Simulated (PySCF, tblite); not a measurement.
**C4H11AsB2: geometry, infrared bands and NMR shifts**

Aim: predict the infrared bands and NMR shifts of C4H11AsB2 (`BC#CC[BH2-][AsH2+]C`).

The runs use tblite 0.8.0 and PySCF 2.14.0, with density-fitted response routines of our own; the level of theory stands in each step. All values are computed, except where a source is named. Atoms are numbered from 0 throughout.

**1. The molecule as given**

18 atoms, charge 0, multiplicity 1; geometry from: force field or distance geometry start.

Bonds of the start (Å): B0–C1 1.53, C1–C2 1.22, C2–C3 1.47, C3–B4 1.60, B4–As5 2.04, As5–C6 1.98, B0–H7 1.20, B0–H8 1.20, C3–H9 1.12, C3–H10 1.12, B4–H11 1.20, B4–H12 1.19, As5–H13 1.59, As5–H14 1.56, C6–H15 1.11, C6–H16 1.10, C6–H17 1.09.

**2. Geometry optimisation with GFN2-xTB**

What the job is given:

```
{"job": {"kind": "relax", "xc": "GFN2-xTB", "basis": "xTB"}, "charge": 0, "multiplicity": 1}
B     -3.151600     2.122100     0.098700
C     -2.388100     0.810900    -0.119100
C     -1.761700    -0.225700    -0.270300
C     -1.003300    -1.459200    -0.493200
B      0.387800    -1.301400     0.291100
As     1.784000    -0.741900    -1.093800
C      2.546300     0.958200    -0.436600
H     -4.339700     2.055600    -0.077900
H     -2.692600     3.155200    -0.300500
H     -1.610300    -2.264100    -0.005600
H     -0.832400    -1.669700    -1.575100
H      0.196300    -0.437700     1.098700
H      0.612500    -2.359400     0.796600
H      2.879500    -1.892300    -1.085800
H      1.201400    -0.563700    -2.532300
H      3.209500     0.701800     0.415500
H      3.162500     1.465900    -1.198800
H      1.791500     1.651600    -0.052800
```

Launch:

```
OMP_NUM_THREADS=1 python probes_run.py task.json out
```

The driver reads the jobs from task.json and runs them one after another.

The log of the run:

```text
step      E/eV     max force
  0    -513.47035    2.206
  1    -513.71605    1.707
  2    -514.11293    3.991
  3    -514.13123    5.499
  4    -514.35084    1.118
  5    -514.41323    0.671
  6    -514.46448    1.032
  7    -514.50097    0.725
  8    -514.53641    0.479
  9    -514.56153    0.512
 10    -514.58064    0.549
 11    -514.59808    0.320
 12    -514.61249    0.296
 13    -514.62397    0.302
 14    -514.63431    0.331
 15    -514.64325    0.202
 16    -514.64906    0.176
 17    -514.65282    0.152
 18    -514.65586    0.142
 19    -514.65854    0.128
 20    -514.66131    0.152
 21    -514.66430    0.148
 22    -514.66711    0.170
 23    -514.66926    0.114
 24    -514.67075    0.090
 25    -514.67203    0.089
 26    -514.67352    0.107
 27    -514.67540    0.123
 28    -514.67741    0.119
 29    -514.67912    0.113
 30    -514.68050    0.094
 31    -514.68182    0.092
 32    -514.68348    0.112
 33    -514.68568    0.136
 34    -514.68811    0.153
 35    -514.69052    0.143
 36    -514.69321    0.154
 37    -514.69655    0.198
 38    -514.70033    0.230
 39    -514.70397    0.202
 40    -514.70730    0.135
 41    -514.71097    0.188
 42    -514.71637    0.261
 43    -514.72306    0.276
 44    -514.72788    0.195
 45    -514.73023    0.132
 46    -514.73058    0.146
 47    -514.73251    0.111
 48    -514.73385    0.090
 49    -514.73624    0.104
 50    -514.73800    0.101
 51    -514.73924    0.085
 52    -514.74022    0.072
 53    -514.74149    0.071
 54    -514.74317    0.092
 55    -514.74484    0.104
 56    -514.74615    0.087
 57    -514.74738    0.099
 58    -514.74905    0.106
 59    -514.75143    0.125
 60    -514.75432    0.149
 61    -514.75698    0.134
 62    -514.75968    0.169
 63    -514.76230    0.170
 64    -514.76599    0.162
 65    -514.76862    0.153
 66    -514.77154    0.150
 67    -514.77355    0.175
 68    -514.77621    0.149
 69    -514.77982    0.172
 70    -514.78379    0.154
 71    -514.78761    0.136
 72    -514.79011    0.107
 73    -514.79162    0.108
 74    -514.79341    0.118
 75    -514.79564    0.108
 76    -514.79810    0.106
 77    -514.80036    0.152
 78    -514.80263    0.140
 79    -514.80511    0.137
 80    -514.80738    0.150
 81    -514.80865    0.171
 82    -514.81043    0.081
 83    -514.81169    0.112
 84    -514.81339    0.131
 85    -514.81528    0.135
 86    -514.81759    0.161
 87    -514.81970    0.157
 88    -514.82213    0.141
 89    -514.82546    0.128
 90    -514.82869    0.106
 91    -514.83064    0.098
 92    -514.83187    0.075
 93    -514.83294    0.103
 94    -514.83414    0.069
 95    -514.83567    0.098
 96    -514.83712    0.128
 97    -514.83832    0.108
 98    -514.83927    0.063
 99    -514.83980    0.059
100    -514.84031    0.089
101    -514.84089    0.095
102    -514.84135    0.085
103    -514.84167    0.039
104    -514.84203    0.048
105    -514.84246    0.079
106    -514.84314    0.106
107    -514.84400    0.082
108    -514.84506    0.095
109    -514.84611    0.077
110    -514.84703    0.062
111    -514.84799    0.109
112    -514.84905    0.096
113    -514.85019    0.106
114    -514.85142    0.086
115    -514.85255    0.114
116    -514.85334    0.093
117    -514.85422    0.082
118    -514.85487    0.100
119    -514.85593    0.075
120    -514.85651    0.083
121    -514.85737    0.074
122    -514.85810    0.063
123    -514.85914    0.062
124    -514.86022    0.075
125    -514.86120    0.069
126    -514.86189    0.076
127    -514.86264    0.065
128    -514.86344    0.076
129    -514.86431    0.067
130    -514.86483    0.062
131    -514.86549    0.050
132    -514.86611    0.051
133    -514.86667    0.045
134    -514.86704    0.040
135    -514.86731    0.038
136    -514.86756    0.040
137    -514.86791    0.040
138    -514.86831    0.045
139    -514.86866    0.034
140    -514.86888    0.032
141    -514.86901    0.024
142    -514.86917    0.032
143    -514.86941    0.033
144    -514.86964    0.040
145    -514.86984    0.048
146    -514.87004    0.034
147    -514.87028    0.036
148    -514.87067    0.044
149    -514.87126    0.055
150    -514.87218    0.083
151    -514.87345    0.089
152    -514.87477    0.096
153    -514.87595    0.066
154    -514.87687    0.061
155    -514.87750    0.085
156    -514.87812    0.081
157    -514.87871    0.054
158    -514.87933    0.051
159    -514.87964    0.058
160    -514.88037    0.062
161    -514.88106    0.064
162    -514.88164    0.059
163    -514.88200    0.072
164    -514.88227    0.047
165    -514.88246    0.042
166    -514.88267    0.035
167    -514.88292    0.047
168    -514.88315    0.035
169    -514.88331    0.036
170    -514.88346    0.033
171    -514.88357    0.040
172    -514.88368    0.032
173    -514.88375    0.016
174    -514.88381    0.020
175    -514.88387    0.029
176    -514.88395    0.037
177    -514.88408    0.035
178    -514.88428    0.032
179    -514.88447    0.030
180    -514.88467    0.035
181    -514.88489    0.029
182    -514.88510    0.026
183    -514.88524    0.022
184    -514.88533    0.028
185    -514.88542    0.024
186    -514.88551    0.025
187    -514.88560    0.023
188    -514.88565    0.012
189    -514.88568    0.009
```

The steps of the relaxation: (not every step is listed)

| step | energy from step 0 (eV) | largest force (eV/Å) |
| --- | --- | --- |
| 0 | 0.0000 | 2.2057 |
| 1 | -0.2457 | 1.7070 |
| 2 | -0.6426 | 3.9905 |
| 3 | -0.6609 | 5.4991 |
| 4 | -0.8805 | 1.1182 |
| 5 | -0.9429 | 0.6706 |
| 6 | -0.9941 | 1.0316 |
| 7 | -1.0306 | 0.7252 |
| 8 | -1.0661 | 0.4789 |
| 25 | -1.2017 | 0.0889 |
| 42 | -1.2460 | 0.2608 |
| 59 | -1.2811 | 0.1246 |
| 76 | -1.3277 | 0.1062 |
| 93 | -1.3626 | 0.1034 |
| 110 | -1.3767 | 0.0622 |
| 127 | -1.3923 | 0.0652 |
| 144 | -1.3993 | 0.0395 |
| 161 | -1.4107 | 0.0636 |
| 178 | -1.4139 | 0.0318 |
| 184 | -1.4150 | 0.0282 |
| 185 | -1.4151 | 0.0240 |
| 186 | -1.4152 | 0.0248 |
| 187 | -1.4152 | 0.0231 |
| 188 | -1.4153 | 0.0122 |
| 189 | -1.4153 | 0.0086 |

Distances of close pairs at the start and the end, largest changes first:

| bond | before (Å) | after (Å) | change (Å) |
| --- | --- | --- | --- |
| As5–H13 | 1.589 | 1.495 | -0.093 |
| B4–As5 | 2.045 | 2.132 | +0.087 |
| As5–H14 | 1.562 | 1.486 | -0.076 |
| B0–C1 | 1.533 | 1.486 | -0.047 |
| C3–B4 | 1.605 | 1.647 | +0.042 |
| C2–C3 | 1.465 | 1.435 | -0.030 |
| B0–H7 | 1.203 | 1.173 | -0.030 |
| C3–H9 | 1.120 | 1.092 | -0.028 |

The end geometry stands in the next job.

**3. Vibrational analysis with GFN2-xTB**

What the job is given:

```
{"job": {"kind": "ir", "xc": "GFN2-xTB", "basis": "xTB"}, "charge": 0, "multiplicity": 1}
B     -2.126265     2.230042    -0.509693
C     -1.758607     0.797603    -0.365104
C     -1.522001    -0.390092    -0.235062
C     -1.187621    -1.777714    -0.088790
B      0.419474    -1.919752     0.240771
As     1.377520    -0.506460    -1.035358
C      1.779500     1.228129    -0.239379
H     -2.592600     2.809061     0.397359
H     -1.933219     2.783669    -1.527165
H     -1.780427    -2.222263     0.713033
H     -1.430305    -2.300997    -1.019381
H      0.741703    -1.503251     1.311001
H      0.874877    -2.982850    -0.030210
H      2.733752    -0.811886    -1.586253
H      0.850942    -0.073361    -2.355969
H      2.376128     1.065405     0.660436
H      2.325907     1.877231    -0.921929
H      0.842483     1.703804     0.050517
```

The log of the run:

```text
mode    cm-1     km/mol
  1      38.2      3.44
  2      69.3      1.90
  3      80.0      0.93
  4     104.8      1.60
  5     113.3      0.30
  6     129.9      3.52
  7     163.2      3.99
  8     194.6      1.50
  9     230.5      2.86
 10     275.8      1.80
 11     300.8      2.06
 12     352.1     16.06
 13     484.6      6.36
 14     591.8     63.66
 15     626.4      9.02
 16     635.3     24.39
 17     685.8     19.72
 18     758.1      8.63
 19     800.6    110.65
 20     803.8     60.33
 21     827.4      5.05
 22     848.4    136.35
 23     859.2    111.95
 24     892.0     82.23
 25     941.1     26.92
 26     961.9    243.82
 27    1021.1     25.64
 28    1120.1      6.95
 29    1130.1     46.11
 30    1185.4    160.28
 31    1192.0     25.22
 32    1272.9      2.81
 33    1294.6      4.99
 34    1426.1      0.74
 35    1437.7      2.58
 36    1450.9      6.21
 37    1958.0    605.90
 38    2014.7    480.34
 39    2242.1    384.51
 40    2421.0    137.46
 41    2464.5    186.16
 42    2593.7    191.09
 43    2620.5    166.43
 44    2924.9     47.67
 45    2962.4     15.29
 46    2970.3     46.52
 47    2981.1      6.75
 48    2991.2     15.76
```

Which atoms move in the most intense modes:

| cm⁻¹ | km/mol | atoms |
| --- | --- | --- |
| 962 | 243.8 | H13 32 %, H14 30 %, H11 12 %, H12 11 % |
| 1185 | 160.3 | H11 33 %, H12 27 %, H10 16 % |
| 1958 | 605.9 | H13 99 % |
| 2015 | 480.3 | H14 99 % |
| 2242 | 384.5 | C2 51 %, C1 47 % |
| 2464 | 186.2 | H12 93 % |
| 2594 | 191.1 | H8 74 %, H7 21 % |
| 2620 | 166.4 | H7 72 %, H8 18 %, B0 11 % |

**4. NMR shieldings: PBE0/pcSseg-1**

The job, as its differences from that of step 3:

```diff
@@ -1,2 +1,2 @@
-{"job": {"kind": "ir", "xc": "GFN2-xTB", "basis": "xTB"}, "charge": 0, "multiplicity": 1}
+{"job": {"kind": "nmr", "xc": "PBE0", "basis": "pcSseg-1"}, "charge": 0, "multiplicity": 1}
 B     -2.126265     2.230042    -0.509693
```

Method: GIAO PBE0/pcSseg-1 NMR shielding, non-relativistic, gas phase.

The log of the run:

```text
coarse grid: 65608 points
cycle   1  E = -2443.6389699681  dE = -2.873e-01  |g| = 8.548e-01  |ddm| = 3.979e+00
cycle   2  E = -2443.6251046992  dE =  1.387e-02  |g| = 7.923e-01  |ddm| = 1.227e+00
cycle   3  E = -2443.7177346525  dE = -9.263e-02  |g| = 1.441e-01  |ddm| = 7.256e-01
cycle   4  E = -2443.7195527472  dE = -1.818e-03  |g| = 1.055e-01  |ddm| = 1.679e-01
cycle   5  E = -2443.7224495827  dE = -2.897e-03  |g| = 1.054e-02  |ddm| = 8.807e-02
cycle   6  E = -2443.7224806621  dE = -3.108e-05  |g| = 3.250e-03  |ddm| = 1.296e-02
cycle   7  E = -2443.7224832786  dE = -2.616e-06  |g| = 8.974e-04  |ddm| = 3.245e-03
final grid: 139416 points
cycle   8  E = -2443.7225570628  dE =  8.013e-08  |g| = 1.104e-03  |ddm| = 2.913e-03
cycle   9  E = -2443.7225565685  dE =  4.944e-07  |g| = 1.709e-03  |ddm| = 2.408e-03
cycle  10  E = -2443.7225573703  dE = -8.018e-07  |g| = 4.126e-04  |ddm| = 1.601e-03
cycle  11  E = -2443.7225574125  dE = -4.219e-08  |g| = 3.061e-05  |ddm| = 2.983e-04
cycle  12  E = -2443.7225574128  dE = -2.865e-10  |g| = 6.417e-06  |ddm| = 3.926e-05
converged SCF energy = -2443.7225574128

GIAO shielding tensors (ppm)
atom      isotropic    diamagn.    paramagn.     s11        s22        s33       span
  0 B       38.033     198.081    -160.048    -25.304     -1.440    140.844    166.148
  1 C       79.682     256.370    -176.689     -4.163      1.305    241.903    246.066
  2 C        8.628     273.467    -264.839    -60.670     -3.206     89.760    150.430
  3 C      174.388     251.291     -76.904    167.850    170.494    184.820     16.969
  4 B      124.982     186.192     -61.210    111.224    122.429    141.292     30.068
  5 As    1577.398    2879.220   -1301.822   1484.745   1516.162   1731.287    246.542
  6 C      179.367     251.429     -72.062    169.610    175.414    193.077     23.467
  7 H       25.040      30.831      -5.791     20.894     26.469     27.756      6.862
  8 H       25.156      31.399      -6.242     20.190     26.487     28.792      8.602
  9 H       29.351      27.849       1.502     24.615     26.369     37.069     12.454
 10 H       29.443      28.537       0.905     25.951     26.740     35.636      9.685
 11 H       29.346      29.696      -0.350     25.408     28.570     34.059      8.652
 12 H       29.142      29.080       0.062     25.037     28.632     33.758      8.720
 13 H       27.607      29.775      -2.168     20.242     22.189     40.391     20.149
 14 H       27.363      31.536      -4.173     21.246     21.780     39.062     17.816
 15 H       30.523      30.501       0.022     25.413     27.444     38.712     13.299
 16 H       30.250      29.497       0.753     24.417     26.868     39.464     15.046
 17 H       29.962      33.329      -3.367     23.279     29.358     37.248     13.969
```

Run time: 56 s. Hardware: 1 thread of Intel Xeon at 2.70GHz, shared host; peak memory 1 GiB.

Shifts follow as δ = σ(reference) − σ, with reference shieldings (ppm) from runs at the same level and on the same kind of geometry: ¹H TMS 31.72, ¹³C TMS 186.9, ¹¹B BF3·OEt2 100.1, ⁷⁵As AsH3 1989. The references are single molecules in the gas phase. Shifts against hydride references such as AlH4− lie on their own scale. Atoms listed in one row are averaged.

| atoms | environment | σ (ppm) | δ (ppm) |
| --- | --- | --- | --- |
| C2 | alkyne carbon | 8.6 | 178.3 |
| C1 | alkyne carbon | 79.7 | 107.2 |
| C3 | propargylic sp3 CH2 bonded to B | 174.4 | 12.5 |
| C6 | methyl carbon bonded to As | 179.4 | 7.6 |
| H7, H8 | hydrogen on a boron bonded to C | 25.10 | 6.62 |
| H13, H14 | hydrogen on an arsenic bonded to C, B | 27.48 | 4.23 |
| H11, H12 | hydrogen on a boron bonded to C, As | 29.24 | 2.47 |
| H9, H10 | hydrogen on a propargylic sp3 CH2 bonded to B | 29.40 | 2.32 |
| H15, H16, H17 | hydrogen on a methyl carbon bonded to As | 30.24 | 1.47 |
| B0 | boron bonded to C, 2 H | 38.0 | 62.0 |
| B4 | boron bonded to C, As, 2 H | 125.0 | -24.9 |
| As5 | arsenic bonded to C, B, 2 H | 1577 | 411 |

Charges from the same density, by scheme (e):

| atoms | Mulliken | IAO | Hirshfeld | ESP fit |
| --- | --- | --- | --- | --- |
| B0 | 0.09 | -0.03 | 0.12 | 0.35 |
| C1 | -0.31 | -0.22 | -0.15 | -0.31 |
| C2 | -0.08 | 0.04 | 0.00 | -0.02 |
| C3 | -0.28 | -0.39 | -0.12 | -0.18 |
| B4 | 0.05 | -0.37 | -0.05 | -0.01 |
| As5 | -0.02 | 0.70 | 0.38 | 0.39 |
| C6 | -0.41 | -0.61 | -0.15 | -0.39 |

Mayer bond orders: B0–C1 1.25, C1–C2 2.37, C2–C3 1.15, C3–B4 0.85, B4–As5 0.62, As5–C6 1.04.

**5. What came out**

| quantity | value |
| --- | --- |
| strongest single infrared mode (GFN2-xTB) | 1958 cm⁻¹, 606 km/mol |
| zero-point energy (GFN2-xTB) | 80.7 kcal/mol |
| ¹³C shifts against TMS (PBE0/pcSseg-1) | 178.3, 107.2, 12.5, 7.6 ppm |
| ¹H shifts against TMS (PBE0/pcSseg-1, means over atoms taken as alike) | 6.62, 4.23, 2.47, 2.32, 1.47 ppm |
| ¹¹B shifts against BF3·OEt2 (PBE0/pcSseg-1) | 62.0, -24.9 ppm |
| ⁷⁵As shifts against AsH3 (PBE0/pcSseg-1) | 411 ppm |

**Reading.** Over 189 steps the energy fell by 1.415 eV; of the close pairs, As5–H13 changed most, 1.589 to 1.495 Å. All 48 modes are real, so the xTB geometry is a minimum. The strongest single mode, at 1958 cm⁻¹, moves mainly H13. Unscaled tight-binding wavenumbers are off by several per cent, some by more. Its intensities can rank the bands wrongly. Spin-orbit coupling is left out, which matters for shieldings and couplings at and beside the heavy atoms.
